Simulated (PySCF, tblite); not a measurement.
**C₄H₁₂GaNO: geometry, infrared bands and NMR shifts**

Wanted: the infrared bands and NMR shifts of C₄H₁₂GaNO (`C=[CH][Ga@@H-]([NH3+])[O]CC`), by calculation.

Programs: tblite 0.8.0 and PySCF 2.14.0, with density-fitted response routines of our own. Each step states its level of theory. These are calculated values for one molecule in the gas phase, unless marked as measured. Atoms are numbered from 0 throughout.

## (1) The starting structure

19 atoms, charge 0, multiplicity 1; geometry from: force field or distance geometry start.

Bonds of the start (Å): C0–C1 1.34, C1–Ga2 1.96, Ga2–N3 1.91, Ga2–O4 1.79, O4–C5 1.37, C5–C6 1.52, C0–H7 1.10, C0–H8 1.09, C1–H9 1.11, Ga2–H10 1.64, N3–H11 1.07, N3–H12 1.04, N3–H13 1.04, C5–H14 1.14, C5–H15 1.12, C6–H16 1.10, C6–H17 1.12, C6–H18 1.11.

## (2) Relaxing the molecule with GFN2-xTB

Job settings and geometry (Å):

```
{"job": {"kind": "relax", "xc": "GFN2-xTB", "basis": "xTB"}, "charge": 0, "multiplicity": 1}
C     -2.729100    -1.759400     0.690700
C     -1.856100    -0.775900     0.972400
Ga    -0.861500     0.137900    -0.446100
N     -1.099200     2.012700    -0.191900
O      0.823200    -0.412300    -0.664400
C      1.749900     0.008000     0.251300
C      3.161600    -0.485800     0.008100
H     -3.245000    -2.226300     1.539700
H     -2.923600    -2.057200    -0.338500
H     -1.728000    -0.549400     2.049200
H     -1.661000    -0.211100    -1.835200
H     -1.714500     2.165000     0.665800
H     -0.213600     2.528200    -0.035300
H     -1.622900     2.465000    -0.973500
H      1.831000     1.133600     0.126100
H      1.464900    -0.141700     1.322000
H      3.222400    -1.312300    -0.719200
H      3.586300    -0.865100     0.967300
H      3.805200     0.355300    -0.335200
```

Run with:

```bash
OMP_NUM_THREADS=1 python probes_run.py task.json out
```

The driver reads the jobs from task.json and runs them one after another.

The log of the run:

```text
step      E/eV     max force
  0    -620.33882    3.279
  1    -620.69968    2.417
  2    -620.87899    1.314
  3    -620.97013    0.719
  4    -621.03691    0.896
  5    -621.08396    0.656
  6    -621.11750    0.438
  7    -621.14077    0.330
  8    -621.15509    0.327
  9    -621.16316    0.268
 10    -621.17114    0.231
 11    -621.18047    0.246
 12    -621.19154    0.350
 13    -621.20524    0.473
 14    -621.22201    0.433
 15    -621.23940    0.345
 16    -621.25621    0.323
 17    -621.27322    0.318
 18    -621.28920    0.390
 19    -621.30247    0.305
 20    -621.31156    0.200
 21    -621.31805    0.156
 22    -621.32475    0.253
 23    -621.33346    0.294
 24    -621.34312    0.235
 25    -621.35225    0.271
 26    -621.36151    0.307
 27    -621.37260    0.286
 28    -621.38575    0.309
 29    -621.39855    0.320
 30    -621.41042    0.244
 31    -621.42153    0.228
 32    -621.42693    0.448
 33    -621.43831    0.283
 34    -621.44565    0.195
 35    -621.45223    0.223
 36    -621.45954    0.231
 37    -621.46929    0.248
 38    -621.47891    0.221
 39    -621.48658    0.218
 40    -621.49353    0.244
 41    -621.49996    0.256
 42    -621.50944    0.278
 43    -621.51835    0.192
 44    -621.52800    0.212
 45    -621.53122    0.216
 46    -621.53994    0.211
 47    -621.54661    0.186
 48    -621.55358    0.213
 49    -621.55947    0.178
 50    -621.56448    0.173
 51    -621.56805    0.133
 52    -621.57064    0.142
 53    -621.57276    0.144
 54    -621.57560    0.159
 55    -621.57936    0.173
 56    -621.58267    0.130
 57    -621.58577    0.151
 58    -621.58873    0.179
 59    -621.59135    0.149
 60    -621.59381    0.109
 61    -621.59538    0.100
 62    -621.59675    0.099
 63    -621.59829    0.100
 64    -621.59982    0.060
 65    -621.60056    0.062
 66    -621.60112    0.053
 67    -621.60190    0.053
 68    -621.60310    0.060
 69    -621.60432    0.069
 70    -621.60545    0.081
 71    -621.60668    0.083
 72    -621.60830    0.091
 73    -621.61026    0.101
 74    -621.61234    0.110
 75    -621.61427    0.094
 76    -621.61605    0.132
 77    -621.61782    0.107
 78    -621.61983    0.108
 79    -621.62169    0.100
 80    -621.62300    0.091
 81    -621.62380    0.066
 82    -621.62441    0.062
 83    -621.62489    0.057
 84    -621.62550    0.065
 85    -621.62625    0.086
 86    -621.62722    0.101
 87    -621.62804    0.058
 88    -621.62859    0.060
 89    -621.62895    0.066
 90    -621.62933    0.052
 91    -621.62972    0.035
 92    -621.63004    0.036
 93    -621.63025    0.036
 94    -621.63046    0.033
 95    -621.63071    0.029
 96    -621.63095    0.026
 97    -621.63112    0.026
 98    -621.63124    0.028
 99    -621.63136    0.025
100    -621.63152    0.024
101    -621.63170    0.031
102    -621.63186    0.027
103    -621.63201    0.030
104    -621.63219    0.033
105    -621.63241    0.029
106    -621.63264    0.032
107    -621.63283    0.026
108    -621.63295    0.021
109    -621.63303    0.020
110    -621.63308    0.017
111    -621.63313    0.013
112    -621.63316    0.012
113    -621.63319    0.014
114    -621.63324    0.017
115    -621.63332    0.024
116    -621.63345    0.030
117    -621.63363    0.032
118    -621.63381    0.025
119    -621.63396    0.025
120    -621.63407    0.026
121    -621.63418    0.021
122    -621.63427    0.020
123    -621.63434    0.017
124    -621.63440    0.019
125    -621.63445    0.020
126    -621.63451    0.020
127    -621.63460    0.023
128    -621.63472    0.032
129    -621.63485    0.033
130    -621.63498    0.026
131    -621.63509    0.022
132    -621.63517    0.024
133    -621.63524    0.020
134    -621.63529    0.021
135    -621.63534    0.016
136    -621.63539    0.022
137    -621.63543    0.020
138    -621.63549    0.021
139    -621.63558    0.032
140    -621.63570    0.038
141    -621.63587    0.041
142    -621.63611    0.044
143    -621.63644    0.039
144    -621.63677    0.041
145    -621.63702    0.033
146    -621.63703    0.085
147    -621.63727    0.034
148    -621.63737    0.023
149    -621.63753    0.032
150    -621.63761    0.028
151    -621.63772    0.028
152    -621.63781    0.024
153    -621.63789    0.023
154    -621.63797    0.028
155    -621.63807    0.033
156    -621.63812    0.058
157    -621.63831    0.033
158    -621.63844    0.025
159    -621.63864    0.035
160    -621.63879    0.057
161    -621.63905    0.037
162    -621.63937    0.058
163    -621.63959    0.065
164    -621.63949    0.091
165    -621.63990    0.035
166    -621.64006    0.025
167    -621.64034    0.037
168    -621.64043    0.024
169    -621.64048    0.017
170    -621.64054    0.016
171    -621.64057    0.021
172    -621.64061    0.015
173    -621.64063    0.010
174    -621.64065    0.012
175    -621.64067    0.013
176    -621.64070    0.020
177    -621.64073    0.020
178    -621.64078    0.014
179    -621.64084    0.020
180    -621.64093    0.023
181    -621.64104    0.035
182    -621.64116    0.043
183    -621.64131    0.040
184    -621.64148    0.036
185    -621.64162    0.041
186    -621.64171    0.034
187    -621.64177    0.023
188    -621.64181    0.014
189    -621.64184    0.013
190    -621.64187    0.014
191    -621.64189    0.016
192    -621.64192    0.020
193    -621.64195    0.020
194    -621.64199    0.019
195    -621.64204    0.021
196    -621.64211    0.020
197    -621.64216    0.035
198    -621.64224    0.035
199    -621.64231    0.024
200    -621.64242    0.029
201    -621.64246    0.016
202    -621.64251    0.014
203    -621.64254    0.009
```

Along the way: (not every step is listed)

| step | energy from step 0 (eV) | largest force (eV/Å) |
| --- | --- | --- |
| 0 | 0.0000 | 3.2791 |
| 1 | -0.3609 | 2.4170 |
| 2 | -0.5402 | 1.3142 |
| 3 | -0.6313 | 0.7192 |
| 4 | -0.6981 | 0.8960 |
| 5 | -0.7451 | 0.6558 |
| 6 | -0.7787 | 0.4377 |
| 7 | -0.8019 | 0.3300 |
| 8 | -0.8163 | 0.3267 |
| 27 | -1.0338 | 0.2860 |
| 46 | -1.2011 | 0.2109 |
| 65 | -1.2617 | 0.0619 |
| 84 | -1.2867 | 0.0653 |
| 103 | -1.2932 | 0.0296 |
| 122 | -1.2954 | 0.0198 |
| 141 | -1.2970 | 0.0407 |
| 160 | -1.3000 | 0.0573 |
| 179 | -1.3020 | 0.0198 |
| 198 | -1.3034 | 0.0346 |
| 199 | -1.3035 | 0.0237 |
| 200 | -1.3036 | 0.0286 |
| 201 | -1.3036 | 0.0158 |
| 202 | -1.3037 | 0.0142 |
| 203 | -1.3037 | 0.0095 |

Close pairs (by a distance rule), those that changed most:

```csv
bond,before (Å),after (Å),change (Å)
Ga2–N3,1.907,2.206,+0.299
Ga2–H10,1.640,1.558,-0.082
C1–Ga2,1.959,2.011,+0.053
N3–H11,1.067,1.019,-0.048
C5–H14,1.135,1.101,-0.035
Ga2–O4,1.786,1.752,-0.034
O4–C5,1.369,1.399,+0.031
C6–H17,1.115,1.088,-0.028
```

The next job starts from the end point, and lists it.

## (3) Infrared spectrum with GFN2-xTB

Job settings and geometry (Å):

```
{"job": {"kind": "ir", "xc": "GFN2-xTB", "basis": "xTB"}, "charge": 0, "multiplicity": 1}
C     -2.889765    -1.756887     0.455027
C     -1.930424    -0.968582     0.924915
Ga    -0.603174    -0.042491    -0.269485
N     -1.374837     2.023205    -0.335681
O      0.863974     0.558865     0.475260
C      2.217701     0.375927     0.779412
C      2.887272    -0.634223    -0.144456
H     -3.602491    -2.268493     1.091180
H     -3.005874    -1.923869    -0.607302
H     -1.860387    -0.852903     2.008535
H     -0.552697    -0.357522    -1.794867
H     -1.232980     2.347241     0.619586
H     -0.751265     2.559801    -0.935337
H     -2.336735     2.207812    -0.607279
H      2.727139     1.347428     0.689304
H      2.314956     0.038764     1.820521
H      2.380217    -1.595373    -0.052720
H      3.937515    -0.752370     0.113067
H      2.802052    -0.297081    -1.176484
```

The log of the run:

```text
mode    cm-1     km/mol
  1      10.0      1.22
  2      33.4      2.57
  3      54.4      5.01
  4      74.5      1.87
  5      81.7      0.65
  6      90.4      0.39
  7     107.4      6.26
  8     117.2     14.69
  9     210.7      2.66
 10     242.8      0.99
 11     265.2     39.08
 12     343.7     18.63
 13     366.1     10.06
 14     414.8     83.65
 15     419.8     66.47
 16     455.0      4.77
 17     495.9    159.42
 18     516.7    172.39
 19     589.4    174.17
 20     835.2      2.65
 21     912.6     16.76
 22     946.8     30.00
 23     979.4     11.27
 24    1042.2     11.56
 25    1089.1     11.19
 26    1132.9    208.97
 27    1152.8     21.97
 28    1191.7    245.72
 29    1240.4     28.57
 30    1262.0      0.31
 31    1337.4     15.11
 32    1392.8      5.51
 33    1405.9      3.57
 34    1474.6      2.16
 35    1477.6     32.62
 36    1488.3      1.42
 37    1492.2     43.55
 38    1493.7      8.95
 39    1618.6    211.07
 40    1657.3    261.84
 41    2845.2     89.27
 42    2878.8     83.06
 43    2921.0     73.58
 44    2994.7     44.65
 45    3014.4     26.12
 46    3019.8     85.62
 47    3026.4     54.02
 48    3048.2     45.40
 49    3355.9     35.96
 50    3371.2     13.53
 51    3399.2      8.08
```

The strongest bands and the atoms that carry them (share of the mass-weighted mode):

```
cm⁻¹  km/mol                                  atoms
 496   159.4                      C1 40 %, Ga2 24 %
 517   172.4                               H10 76 %
 589   174.2                      H10 83 %, C1 10 %
1133   209.0                       C5 43 %, O4 34 %
1192   245.7  H11 29 %, H12 28 %, H13 27 %, N3 16 %
1619   211.1             H10 42 %, C0 29 %, C1 21 %
1657   261.8             H10 55 %, C1 21 %, C0 20 %
2845    89.3                     H14 74 %, H15 17 %
```

## (4) Shielding tensors: PBE0/pcSseg-1

The job, as its differences from that of step 3:

```diff
@@ -1,2 +1,2 @@
-{"job": {"kind": "ir", "xc": "GFN2-xTB", "basis": "xTB"}, "charge": 0, "multiplicity": 1}
+{"job": {"kind": "nmr", "xc": "PBE0", "basis": "pcSseg-1"}, "charge": 0, "multiplicity": 1}
 C     -2.889765    -1.756887     0.455027
```

Method: GIAO PBE0/pcSseg-1 NMR shielding, non-relativistic, gas phase.

The log of the run:

```text
coarse grid: 68104 points
cycle   1  E = -2213.4528797498  dE = -6.914e-02  |g| = 1.241e+00  |ddm| = 3.798e+00
cycle   2  E = -2213.1138058806  dE =  3.391e-01  |g| = 1.830e+00  |ddm| = 2.255e+00
cycle   3  E = -2213.6328813187  dE = -5.191e-01  |g| = 3.208e-01  |ddm| = 1.785e+00
cycle   4  E = -2213.6509908605  dE = -1.811e-02  |g| = 8.302e-02  |ddm| = 2.724e-01
cycle   5  E = -2213.6519025512  dE = -9.117e-04  |g| = 1.646e-02  |ddm| = 6.480e-02
cycle   6  E = -2213.6519455169  dE = -4.297e-05  |g| = 5.114e-03  |ddm| = 1.613e-02
cycle   7  E = -2213.6519512865  dE = -5.770e-06  |g| = 1.012e-03  |ddm| = 4.173e-03
final grid: 144792 points
cycle   8  E = -2213.6519673108  dE =  1.116e-07  |g| = 1.335e-03  |ddm| = 2.622e-03
cycle   9  E = -2213.6519666459  dE =  6.649e-07  |g| = 2.114e-03  |ddm| = 2.778e-03
cycle  10  E = -2213.6519677642  dE = -1.118e-06  |g| = 2.214e-04  |ddm| = 1.704e-03
cycle  11  E = -2213.6519677762  dE = -1.199e-08  |g| = 3.170e-05  |ddm| = 1.854e-04
cycle  12  E = -2213.6519677764  dE = -1.810e-10  |g| = 5.277e-06  |ddm| = 2.620e-05
converged SCF energy = -2213.6519677764

GIAO shielding tensors (ppm)
atom      isotropic    diamagn.    paramagn.     s11        s22        s33       span
  0 C       45.367     253.946    -208.580    -82.923     56.983    162.040    244.963
  1 C       30.227     261.539    -231.311    -93.802     12.534    171.950    265.751
  2 Ga    1502.882    2642.833   -1139.951   1299.825   1580.345   1628.476    328.651
  3 N      230.179     318.389     -88.210    220.408    225.198    244.932     24.524
  4 O      284.765     407.978    -123.213    219.477    263.139    371.679    152.201
  5 C      119.097     238.101    -119.004     89.967    101.250    166.074     76.107
  6 C      162.100     250.695     -88.595    142.415    160.287    183.598     41.183
  7 H       25.119      28.354      -3.236     21.750     24.376     29.229      7.479
  8 H       25.572      32.453      -6.881     21.545     24.405     30.768      9.223
  9 H       24.802      33.058      -8.256     20.915     24.987     28.504      7.589
 10 H       26.806      31.631      -4.825     21.046     21.793     37.578     16.532
 11 H       29.820      31.288      -1.467     24.013     27.356     38.092     14.078
 12 H       29.799      31.085      -1.287     23.604     26.659     39.132     15.529
 13 H       30.175      29.636       0.539     23.859     25.358     41.309     17.450
 14 H       27.328      29.020      -1.692     21.871     26.901     33.212     11.341
 15 H       27.244      29.468      -2.224     21.710     26.779     33.243     11.533
 16 H       30.499      31.899      -1.401     27.078     30.060     34.358      7.280
 17 H       30.663      27.709       2.954     26.875     27.452     37.663     10.789
 18 H       30.180      31.318      -1.138     26.862     29.308     34.370      7.508
```

Wall time 70 s (1 thread of Arm Neoverse N1, shared host); peak memory 1 GiB.

Shifts follow as δ = σ(reference) − σ, with reference shieldings (ppm) from runs at the same level and on the same kind of geometry: ¹H TMS 31.72, ¹³C TMS 186.9, ¹⁵N NH3 267.7, ¹⁷O H2O 336.1. The references are single molecules in the gas phase, so shifts against H2O, NH3, PH3, H3PO4 or CFCl3 are not on the usual liquid scales and can be off by tens of ppm. Atoms listed in one row are averaged.

```
        atoms                                     environment  σ (ppm)  δ (ppm)
           C1                                       alkene CH     30.2    156.7
           C0                            terminal =CH2 carbon     45.4    141.6
           C5                             sp3 CH2 bonded to O    119.1     67.8
           C6                                   methyl carbon    162.1     24.8
           H9                        hydrogen on an alkene CH    24.80     6.91
           H7              hydrogen on a terminal =CH2 carbon    25.12     6.60
           H8              hydrogen on a terminal =CH2 carbon    25.57     6.14
          H10              hydrogen on a Ga bonded to C, N, O    26.81     4.91
          H15              hydrogen on an sp3 CH2 bonded to O    27.24     4.47
          H14              hydrogen on an sp3 CH2 bonded to O    27.33     4.39
H11, H12, H13  hydrogen on a donor nitrogen of a Lewis adduct    29.93     1.79
H16, H17, H18                     hydrogen on a methyl carbon    30.45     1.27
          Ga2                         Ga bonded to C, N, O, H     1503        –
           N3                donor nitrogen of a Lewis adduct    230.2     37.5
           O4                          oxygen bonded to C, Ga    284.8     51.3
```

The run also stored atomic charges by several schemes (e):

| atoms | Mulliken | IAO | Hirshfeld | ESP fit |
| --- | --- | --- | --- | --- |
| C0 | -0.16 | -0.29 | -0.11 | -0.36 |
| C1 | -0.58 | -0.43 | -0.19 | -0.39 |
| Ga2 | 0.95 | 0.70 | 0.39 | 0.85 |
| N3 | -0.49 | -0.60 | -0.18 | -0.79 |
| O4 | -0.80 | -0.65 | -0.32 | -0.69 |
| C5 | 0.11 | -0.02 | 0.00 | 0.44 |
| C6 | -0.33 | -0.43 | -0.13 | -0.28 |

Mayer bond orders: C0–C1 1.98, C1–Ga2 0.74, Ga2–N3 0.29, Ga2–O4 0.72, O4–C5 0.94, C5–C6 1.06.

## (5) Results

| quantity | value |
| --- | --- |
| strongest single infrared mode (GFN2-xTB) | 1657 cm⁻¹, 262 km/mol |
| zero-point energy (GFN2-xTB) | 93.5 kcal/mol |
| ¹³C shifts against TMS (PBE0/pcSseg-1) | 156.7, 141.6, 67.8, 24.8 ppm |
| ¹H shifts against TMS (PBE0/pcSseg-1, means over atoms taken as alike) | 6.91, 6.60, 6.14, 4.91, 4.47, 4.39, 1.79, 1.27 ppm |
| ¹⁵N shifts against NH3 (PBE0/pcSseg-1) | 37.5 ppm |
| ¹⁷O shifts against H2O (PBE0/pcSseg-1) | 51.3 ppm |
| shieldings of Ga (PBE0/pcSseg-1) | Ga2 1502.9 ppm |

What this shows: Relaxing lowered the energy by 1.304 eV in 203 steps; the close pair that moved most is Ga2–N3, from 1.907 to 2.206 Å. No mode is imaginary among the 51: a minimum at this level. The strongest single mode, at 1657 cm⁻¹, moves mainly H10. GFN2-xTB is a fitted tight-binding method: band positions and strengths are rough. Its intensities can rank the bands wrongly. C1 (alkene CH) lies farthest downfield among carbon, at 156.7 ppm; an sp2 carbon of a C=C bond. The most deshielded hydrogen is H9 (hydrogen on an alkene CH), at 6.91 ppm: attached to an sp2 carbon and in the plane of the double bond. At PBE0/pcSseg-1: Shielding is most anisotropic at Ga2 (span 329 ppm, paramagnetic term -1140 ppm). Spin-orbit coupling is left out, which matters for shieldings and couplings at and beside the heavy atoms.
